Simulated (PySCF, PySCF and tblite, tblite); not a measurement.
# C6H22O9Si4: conformers and averaged spectra, part 2 of 4

PySCF and tblite. Atoms count from 0.

## 3. GFN2-xTB relaxation, conformer 2

The job: settings as JSON, then the geometry in Å.

```
{"job": {"xc": "GFN2-xTB", "basis": "xTB", "kind": "relax"}, "charge": 0, "multiplicity": 1}
C     -1.400900     2.330900     0.872200
O     -0.517900     1.429100     1.481500
Si    -1.069300    -0.081900     1.918500
O     -2.209400     0.088700     3.114800
C     -1.779600     0.575100     4.387200
O     -1.751900    -0.849900     0.622700
Si    -1.258300    -1.559800    -0.779000
O     -2.490100    -2.479100    -1.392800
C     -3.085100    -3.466700    -0.561200
O     -0.825100    -0.429000    -1.879100
Si     0.515400     0.027300    -2.724800
O      0.078100     1.062700    -3.945400
C     -0.898100     0.632300    -4.869700
O      1.612900     0.768400    -1.741000
Si     2.889000     0.364900    -0.795200
O      3.526100     1.698000    -0.041700
C      2.666900     2.505600     0.735700
O      2.421900    -0.757300     0.348500
C      3.412900    -1.278700     1.219300
H     -0.865500     3.270700     0.698100
H     -2.265900     2.566200     1.527400
H     -1.760500     1.960500    -0.093200
H      0.047500    -0.875000     2.463600
H     -2.650800     0.596200     5.048200
H     -1.024000    -0.074400     4.834800
H     -1.399400     1.596800     4.300500
H     -0.124000    -2.469000    -0.499400
H     -3.590800    -3.003000     0.301600
H     -2.352000    -4.200100    -0.224800
H     -3.846900    -3.992000    -1.139500
H      1.143100    -1.164300    -3.341900
H     -0.572500    -0.273700    -5.401500
H     -1.863000     0.464500    -4.396600
H     -1.020400     1.418300    -5.618700
H      3.942700    -0.259000    -1.641800
H      1.840000     2.910600     0.135200
H      3.246000     3.348600     1.108300
H      2.284100     1.951300     1.592800
H      3.863900    -0.504700     1.836600
H      2.922400    -1.996500     1.884400
H      4.191600    -1.816600     0.660800
```

Output:

```text
step      E/eV     max force
  0   -1854.90076    1.350
  1   -1855.04888    0.762
  2   -1855.17640    0.608
  3   -1855.22227    0.457
  4   -1855.26378    0.375
  5   -1855.30481    0.422
  6   -1855.37573    0.551
  7   -1855.43322    0.438
  8   -1855.47199    0.318
  9   -1855.49783    0.260
 10   -1855.52131    0.266
 11   -1855.54327    0.255
 12   -1855.56193    0.224
 13   -1855.57617    0.197
 14   -1855.58917    0.225
 15   -1855.60430    0.260
 16   -1855.62085    0.241
 17   -1855.63574    0.231
 18   -1855.64830    0.175
 19   -1855.65972    0.193
 20   -1855.67074    0.200
 21   -1855.68167    0.204
 22   -1855.69134    0.197
 23   -1855.69916    0.167
 24   -1855.70607    0.185
 25   -1855.71224    0.164
 26   -1855.71740    0.110
 27   -1855.72151    0.105
 28   -1855.72468    0.113
 29   -1855.72753    0.112
 30   -1855.73100    0.128
 31   -1855.73555    0.144
 32   -1855.74049    0.151
 33   -1855.74452    0.115
 34   -1855.74736    0.080
 35   -1855.74971    0.108
 36   -1855.75217    0.112
 37   -1855.75465    0.091
 38   -1855.75687    0.089
 39   -1855.75902    0.087
 40   -1855.76159    0.112
 41   -1855.76486    0.131
 42   -1855.76852    0.136
 43   -1855.77209    0.112
 44   -1855.77568    0.118
 45   -1855.77968    0.163
 46   -1855.78446    0.161
 47   -1855.79016    0.147
 48   -1855.79563    0.147
 49   -1855.80017    0.124
 50   -1855.80408    0.111
 51   -1855.80886    0.116
 52   -1855.81410    0.130
 53   -1855.81953    0.123
 54   -1855.82369    0.115
 55   -1855.82763    0.114
 56   -1855.83151    0.126
 57   -1855.83652    0.109
 58   -1855.84031    0.119
 59   -1855.84452    0.111
 60   -1855.84862    0.128
 61   -1855.85334    0.127
 62   -1855.85813    0.147
 63   -1855.86458    0.138
 64   -1855.87270    0.135
 65   -1855.87877    0.134
 66   -1855.88475    0.131
 67   -1855.89036    0.123
 68   -1855.89442    0.225
 69   -1855.89905    0.169
 70   -1855.90417    0.132
 71   -1855.91203    0.151
 72   -1855.91911    0.164
 73   -1855.92664    0.147
 74   -1855.93345    0.167
 75   -1855.93922    0.194
 76   -1855.94625    0.193
 77   -1855.95288    0.149
 78   -1855.96233    0.122
 79   -1855.96609    0.132
 80   -1855.97412    0.134
 81   -1855.97950    0.162
 82   -1855.98488    0.145
 83   -1855.99046    0.138
 84   -1855.99701    0.144
 85   -1856.00451    0.158
 86   -1856.01143    0.137
 87   -1856.01828    0.149
 88   -1856.02448    0.156
 89   -1856.03048    0.122
 90   -1856.03559    0.120
 91   -1856.03972    0.108
 92   -1856.04302    0.096
 93   -1856.04607    0.114
 94   -1856.04863    0.113
 95   -1856.05083    0.116
 96   -1856.05296    0.081
 97   -1856.05513    0.073
 98   -1856.05648    0.081
 99   -1856.05917    0.103
100   -1856.06161    0.126
101   -1856.06444    0.129
102   -1856.06707    0.110
103   -1856.06977    0.086
104   -1856.07272    0.082
105   -1856.07591    0.091
106   -1856.07886    0.092
107   -1856.08130    0.093
108   -1856.08361    0.083
109   -1856.08614    0.115
110   -1856.08868    0.122
111   -1856.09131    0.111
112   -1856.09398    0.078
113   -1856.09591    0.076
114   -1856.09859    0.100
115   -1856.10201    0.112
116   -1856.10560    0.099
117   -1856.10826    0.107
118   -1856.11075    0.090
119   -1856.11292    0.093
120   -1856.11726    0.115
121   -1856.11961    0.097
122   -1856.12247    0.108
123   -1856.12447    0.097
124   -1856.12719    0.124
125   -1856.13048    0.121
126   -1856.13400    0.135
127   -1856.13596    0.217
128   -1856.13805    0.143
129   -1856.14077    0.073
130   -1856.14309    0.071
131   -1856.14553    0.070
132   -1856.14696    0.067
133   -1856.14817    0.057
134   -1856.14941    0.054
135   -1856.15114    0.071
136   -1856.15265    0.086
137   -1856.15395    0.066
138   -1856.15492    0.051
139   -1856.15574    0.055
140   -1856.15659    0.059
141   -1856.15760    0.069
142   -1856.15881    0.066
143   -1856.16019    0.058
144   -1856.16160    0.061
145   -1856.16296    0.059
146   -1856.16431    0.078
147   -1856.16566    0.066
148   -1856.16688    0.056
149   -1856.16783    0.044
150   -1856.16854    0.041
151   -1856.16854    0.041
152   -1856.16883    0.040
153   -1856.16949    0.035
154   -1856.16967    0.038
155   -1856.17022    0.033
156   -1856.17054    0.035
157   -1856.17102    0.047
158   -1856.17152    0.052
159   -1856.17214    0.049
160   -1856.17269    0.040
161   -1856.17317    0.041
162   -1856.17361    0.041
163   -1856.17410    0.043
164   -1856.17466    0.041
165   -1856.17523    0.048
166   -1856.17577    0.052
167   -1856.17628    0.050
168   -1856.17678    0.047
169   -1856.17735    0.043
170   -1856.17802    0.052
171   -1856.17873    0.056
172   -1856.17935    0.048
173   -1856.17985    0.043
174   -1856.18029    0.040
175   -1856.18074    0.036
176   -1856.18116    0.044
177   -1856.18153    0.037
178   -1856.18190    0.038
179   -1856.18237    0.046
180   -1856.18297    0.058
181   -1856.18369    0.055
182   -1856.18445    0.050
183   -1856.18518    0.045
184   -1856.18587    0.045
185   -1856.18650    0.049
186   -1856.18703    0.042
187   -1856.18745    0.038
188   -1856.18785    0.044
189   -1856.18831    0.053
190   -1856.18889    0.059
191   -1856.18955    0.051
192   -1856.19002    0.072
193   -1856.19077    0.067
194   -1856.19139    0.049
195   -1856.19256    0.040
196   -1856.19306    0.048
197   -1856.19378    0.050
198   -1856.19421    0.038
199   -1856.19463    0.031
200   -1856.19496    0.037
201   -1856.19530    0.050
202   -1856.19565    0.051
203   -1856.19602    0.040
204   -1856.19636    0.031
205   -1856.19664    0.033
206   -1856.19692    0.032
207   -1856.19723    0.027
208   -1856.19751    0.031
209   -1856.19774    0.029
210   -1856.19791    0.032
211   -1856.19809    0.027
212   -1856.19829    0.030
213   -1856.19849    0.026
214   -1856.19863    0.018
215   -1856.19874    0.016
216   -1856.19885    0.022
217   -1856.19899    0.023
218   -1856.19911    0.019
219   -1856.19922    0.018
220   -1856.19933    0.017
221   -1856.19945    0.024
222   -1856.19961    0.025
223   -1856.19976    0.023
224   -1856.19987    0.020
225   -1856.19997    0.018
226   -1856.20007    0.019
227   -1856.20016    0.016
228   -1856.20023    0.015
229   -1856.20028    0.016
230   -1856.20034    0.015
231   -1856.20041    0.016
232   -1856.20048    0.014
233   -1856.20053    0.012
234   -1856.20057    0.012
235   -1856.20060    0.012
236   -1856.20065    0.011
237   -1856.20069    0.014
238   -1856.20073    0.011
239   -1856.20076    0.011
240   -1856.20079    0.011
241   -1856.20082    0.012
242   -1856.20087    0.013
243   -1856.20092    0.013
244   -1856.20098    0.014
245   -1856.20106    0.018
246   -1856.20115    0.022
247   -1856.20123    0.019
248   -1856.20130    0.013
249   -1856.20134    0.013
250   -1856.20137    0.013
251   -1856.20140    0.012
252   -1856.20143    0.010
253   -1856.20146    0.010
254   -1856.20149    0.010
255   -1856.20151    0.009
256   -1856.20153    0.008
257   -1856.20156    0.008
258   -1856.20158    0.008
259   -1856.20160    0.009
260   -1856.20162    0.009
261   -1856.20165    0.008
262   -1856.20167    0.008
263   -1856.20169    0.008
264   -1856.20171    0.010
265   -1856.20173    0.010
266   -1856.20176    0.010
267   -1856.20178    0.008
268   -1856.20179    0.006
269   -1856.20181    0.006
270   -1856.20182    0.007
271   -1856.20184    0.006
272   -1856.20185    0.006
273   -1856.20185    0.005
274   -1856.20186    0.004
275   -1856.20187    0.004
276   -1856.20187    0.005
277   -1856.20188    0.006
278   -1856.20188    0.005
279   -1856.20189    0.006
280   -1856.20190    0.005
281   -1856.20190    0.005
282   -1856.20191    0.005
283   -1856.20192    0.006
284   -1856.20193    0.006
285   -1856.20194    0.005
286   -1856.20195    0.005
287   -1856.20196    0.006
288   -1856.20197    0.006
289   -1856.20198    0.006
290   -1856.20199    0.006
291   -1856.20200    0.006
292   -1856.20201    0.006
293   -1856.20202    0.005
294   -1856.20202    0.005
295   -1856.20203    0.005
296   -1856.20204    0.005
297   -1856.20205    0.006
298   -1856.20206    0.006
299   -1856.20207    0.005
300   -1856.20207    0.006
301   -1856.20208    0.006
302   -1856.20209    0.006
303   -1856.20210    0.006
304   -1856.20211    0.005
305   -1856.20212    0.005
306   -1856.20213    0.007
307   -1856.20214    0.007
308   -1856.20215    0.008
309   -1856.20216    0.005
310   -1856.20217    0.007
311   -1856.20218    0.008
312   -1856.20219    0.006
313   -1856.20220    0.005
314   -1856.20220    0.005
315   -1856.20221    0.005
316   -1856.20222    0.004
```

Gain 1.301 eV; displacement 1.00 Å root mean square.

## 4. Shieldings, conformer 1: PBE0/6-31G*

The job: settings as JSON, then the geometry in Å.

```
{"job": {"xc": "PBE0", "basis": "6-31G*", "kind": "nmr", "pop": true}, "charge": 0, "multiplicity": 1}
C      3.154765    -0.284228    -1.320397
O      2.706127     0.766951    -0.510093
Si     2.506471     0.862320     1.087191
O      1.760605     2.254914     1.393510
C      2.196855     3.527375     1.012958
O      1.514547    -0.218405     1.755492
Si     1.265918    -1.787423     1.553499
O      0.126956    -2.103652     2.646555
C     -0.647247    -3.269951     2.678411
O      0.838794    -2.197596     0.046957
Si    -0.250399    -1.871106    -1.096545
O     -1.671362    -2.379152    -0.509983
C     -2.930159    -2.075989    -1.050862
O     -0.275880    -0.327235    -1.536872
Si    -0.881940     1.152316    -1.284788
O     -1.886444     1.345213    -2.541069
C     -2.631020     2.488082    -2.840354
O     -1.800038     1.310887     0.035162
C     -1.497240     0.973920     1.366034
H      4.242063    -0.232940    -1.418051
H      2.688187    -0.168547    -2.298683
H      2.870868    -1.249819    -0.903270
H      3.786411     0.727737     1.781625
H      3.077075     3.812416     1.593345
H      2.453490     3.549561    -0.046599
H      1.388864     4.232319     1.210283
H      2.496922    -2.549749     1.712446
H     -1.065424    -3.479183     1.692216
H     -1.450913    -3.116693     3.399199
H     -0.037850    -4.121020     2.989397
H      0.223921    -2.598278    -2.261298
H     -2.956733    -1.048745    -1.418713
H     -3.151381    -2.753296    -1.878760
H     -3.674525    -2.207142    -0.264317
H      0.256763     2.054221    -1.324891
H     -3.250838     2.782192    -1.991701
H     -3.267068     2.261517    -3.696860
H     -1.968383     3.319092    -3.092452
H     -2.361853     1.242037     1.975695
H     -1.302239    -0.096017     1.452857
H     -0.613453     1.508915     1.712213
```

Output:

```text
coarse grid: 36432 points
cycle   1  E = -2075.3763414542  dE =  3.279e+00  |g| = 1.748e+00  |ddm| = 5.989e+00
cycle   2  E = -2074.7462526781  dE =  6.301e-01  |g| = 2.516e+00  |ddm| = 3.312e+00
cycle   3  E = -2075.9393388906  dE = -1.193e+00  |g| = 1.107e-01  |ddm| = 2.120e+00
cycle   4  E = -2075.9409557378  dE = -1.617e-03  |g| = 7.059e-02  |ddm| = 1.278e-01
cycle   5  E = -2075.9418798229  dE = -9.241e-04  |g| = 1.646e-02  |ddm| = 5.680e-02
cycle   6  E = -2075.9419268256  dE = -4.700e-05  |g| = 4.931e-03  |ddm| = 1.537e-02
cycle   7  E = -2075.9419320633  dE = -5.238e-06  |g| = 7.295e-04  |ddm| = 4.111e-03
final grid: 334008 points
cycle   8  E = -2075.7490234070  dE = -4.885e-05  |g| = 1.817e-02  |ddm| = 4.069e-02
cycle   9  E = -2075.7489780005  dE =  4.541e-05  |g| = 2.412e-02  |ddm| = 2.835e-02
cycle  10  E = -2075.7490915445  dE = -1.135e-04  |g| = 1.796e-03  |ddm| = 1.640e-02
cycle  11  E = -2075.7490922652  dE = -7.206e-07  |g| = 1.960e-04  |ddm| = 1.658e-03
cycle  12  E = -2075.7490922707  dE = -5.545e-09  |g| = 1.240e-04  |ddm| = 2.750e-04
cycle  13  E = -2075.7490922735  dE = -2.814e-09  |g| = 3.516e-05  |ddm| = 1.132e-04
cycle  14  E = -2075.7490922737  dE = -2.283e-10  |g| = 5.529e-06  |ddm| = 3.216e-05
converged SCF energy = -2075.7490922737

GIAO shielding tensors (ppm)
atom      isotropic    diamagn.    paramagn.     s11        s22        s33       span
  0 C      146.244     247.935    -101.691    119.344    130.624    188.763     69.419
  1 O      302.243     397.628     -95.386    231.188    323.812    351.729    120.541
  2 Si     461.265     887.578    -426.313    443.894    454.048    485.854     41.960
  3 O      309.087     400.127     -91.040    255.717    320.489    351.056     95.339
  4 C      147.654     241.166     -93.511    122.688    127.076    193.199     70.511
  5 O      228.362     403.109    -174.748    200.689    227.887    256.509     55.819
  6 Si     465.006     887.565    -422.559    445.704    456.246    493.068     47.364
  7 O      304.469     395.997     -91.528    244.347    318.767    350.292    105.945
  8 C      147.767     243.641     -95.874    122.092    128.260    192.948     70.856
  9 O      230.637     401.901    -171.264    184.338    212.753    294.819    110.481
 10 Si     469.856     889.115    -419.260    460.132    462.986    486.448     26.315
 11 O      301.813     396.755     -94.942    246.024    311.266    348.149    102.126
 12 C      146.727     245.904     -99.177    120.799    127.208    192.174     71.375
 13 O      238.897     405.153    -166.257    202.362    213.108    301.220     98.858
 14 Si     459.001     888.547    -429.547    444.059    457.206    475.737     31.678
 15 O      306.337     397.727     -91.390    247.699    316.786    354.526    106.828
 16 C      147.665     241.111     -93.445    123.108    126.624    193.264     70.156
 17 O      304.241     395.398     -91.157    233.897    321.458    357.368    123.471
 18 C      144.413     256.868    -112.455    121.595    125.028    186.617     65.021
 19 H       28.587      29.588      -1.001     23.640     26.561     35.560     11.920
 20 H       28.441      32.755      -4.314     24.639     27.278     33.404      8.765
 21 H       28.177      34.072      -5.895     22.934     30.080     31.517      8.583
 22 H       27.352      30.344      -2.992     23.360     24.469     34.226     10.866
 23 H       28.668      27.010       1.659     23.844     26.031     36.129     12.285
 24 H       28.576      29.803      -1.227     23.778     27.234     34.716     10.938
 25 H       28.697      29.585      -0.889     24.181     26.683     35.226     11.045
 26 H       27.457      31.005      -3.547     23.602     24.514     34.256     10.654
 27 H       28.102      30.514      -2.411     21.798     30.134     32.375     10.576
 28 H       28.706      29.618      -0.912     24.899     25.940     35.279     10.380
 29 H       28.759      27.282       1.478     24.095     26.225     35.958     11.862
 30 H       27.688      32.841      -5.153     24.082     24.487     34.496     10.415
 31 H       28.101      32.268      -4.167     21.890     29.951     32.463     10.574
 32 H       28.572      28.845      -0.273     24.033     25.887     35.796     11.763
 33 H       28.514      30.763      -2.249     24.467     26.186     34.889     10.422
 34 H       27.203      38.583     -11.380     22.552     26.477     32.581     10.029
 35 H       28.533      28.667      -0.133     23.315     27.130     35.155     11.840
 36 H       28.675      27.988       0.687     23.991     26.334     35.702     11.711
 37 H       28.589      28.221       0.368     23.858     26.335     35.575     11.717
 38 H       28.570      34.499      -5.929     24.002     27.316     34.392     10.390
 39 H       28.230      41.550     -13.320     24.051     27.069     33.570      9.518
 40 H       27.904      38.160     -10.256     24.600     26.751     32.360      7.760
```

Wall time 3.6 min (1 thread of Intel Xeon Platinum 8375C at 2.90GHz, shared host); peak memory 2.2 GiB.

This run: HOMO -7.84 eV, LUMO 1.62 eV; dipole 0.91 D.

(Part 2 of 4 ends here.)
